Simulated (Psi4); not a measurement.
# CH2I (SMILES [CH2]I): an attempt with Psi4

Wanted: the energy of CH2I.

The results are computed with Psi4 1.11.

**1. The molecule**

CH2I has 4 atoms, charge 0, and is taken as a doublet. SMILES: `[CH2]I`. The shape is that of a PBE0-D4/def2-TZVP optimisation.

Bond lengths: C1–I2 2.029 Å, C1–H3 1.079 Å, C1–H4 1.079 Å. Angles: I2–C1–H3 118.4°, I2–C1–H4 118.4°, H3–C1–H4 123.2°.

**2. The run**

Contents of input.inp:

```
memory 1600 MB

molecule system {
  0 2
  C
  I 1 2.028641
  H 1 1.078532 2 118.3879
  H 1 1.078611 3 123.22778 2 179.97783
  no_reorient
  no_com
}

set reference rohf
set scf_type df
set num_frozen_docc 5
set mp_type df
set ints_tolerance 1e-10
set screening csam

energy_value, wavefunction = energy("mp3/def2-SVPD", return_wfn=True)
```

On the command line:

```bash
$ psi4 -n 1 input.inp input.out
```

input.out:

```text
Psi4 1.11 release

psi4.driver.p4util.exceptions.MissingMethodError: Method=mp3 is not available for any derivative level under conditions MP_TYPE=DF, REFERENCE=ROHF, FREEZE_CORE=FALSE, QC_MODULE=(auto). See Or did you mean? ep2 mp2 omp2 omp3 cc3 mp4 ci3 mp5 mp6 mp7 mp8 mp9 mp10 mp11 mp12 mp13 mp14 mp15 mp16 mp17 mp18 mp19 mp20 mp21 mp22 mp23 mp24 mp25 mp26 mp27 mp28 mp29 mp30 mp31 mp32 mp33 mp34 mp35 mp36 mp37 mp38 mp39 mp40 mp41 mp42 mp43 mp44 mp45 mp46 mp47 mp48 mp49 mp50 mp51 mp52 mp53 mp54 mp55 mp56 mp57 mp58 mp59 mp60 mp61 mp62 mp63 mp64 mp65 mp66 mp67 mp68 mp69 mp70 mp71 mp72 mp73 mp74 mp75 mp76 mp77 mp78 mp79 mp80 mp81 mp82 mp83 mp84 mp85 mp86 mp87 mp88 mp89 mp90 mp91 mp92 mp93 mp94 mp95 mp96 mp97 mp98 th3 ms0 ms1 ms2 mvs m05 m06 m11 mp2d

Printing out the relevant lines from the Psithon --> Python processed input file:
    core.set_global_option("SCF_TYPE", "df")
    core.set_global_option("NUM_FROZEN_DOCC", 5)
    core.set_global_option("MP_TYPE", "df")
    core.set_global_option("INTS_TOLERANCE", 1e-10)
    core.set_global_option("SCREENING", "csam")
--> energy_value, wavefunction = energy("mp3/def2-SVPD", return_wfn=True)

!----------------------------------------------------------------------------------!
!                                                                                  !
!  Method=mp3 is not available for any derivative level under conditions           !
!     MP_TYPE=DF, REFERENCE=ROHF, FREEZE_CORE=FALSE, QC_MODULE=(auto). See         !
! Or did you   !
!     mean? ep2 mp2 omp2 omp3 cc3 mp4 ci3 mp5 mp6 mp7 mp8 mp9 mp10 mp11 mp12 mp13  !
!     mp14 mp15 mp16 mp17 mp18 mp19 mp20 mp21 mp22 mp23 mp24 mp25 mp26 mp27 mp28   !
!     mp29 mp30 mp31 mp32 mp33 mp34 mp35 mp36 mp37 mp38 mp39 mp40 mp41 mp42 mp43   !
!     mp44 mp45 mp46 mp47 mp48 mp49 mp50 mp51 mp52 mp53 mp54 mp55 mp56 mp57 mp58   !
!     mp59 mp60 mp61 mp62 mp63 mp64 mp65 mp66 mp67 mp68 mp69 mp70 mp71 mp72 mp73   !
!     mp74 mp75 mp76 mp77 mp78 mp79 mp80 mp81 mp82 mp83 mp84 mp85 mp86 mp87 mp88   !
!     mp89 mp90 mp91 mp92 mp93 mp94 mp95 mp96 mp97 mp98 th3 ms0 ms1 ms2 mvs m05    !
!     m06 m11 mp2d                                                                 !
!                                                                                  !
!----------------------------------------------------------------------------------!

    Psi4 run time: 0:00:00.14
```

It took 2.2 s on 1 thread of Intel Xeon Platinum 8259CL at 2.50GHz (Skylake/Cascade Lake), shared host; peak memory 0.14 GiB.

**3. Diagnosis**

The program refused the input.

The log says `Method=mp3 is not available for any derivative level under conditions`. The program turns down these settings as typed.
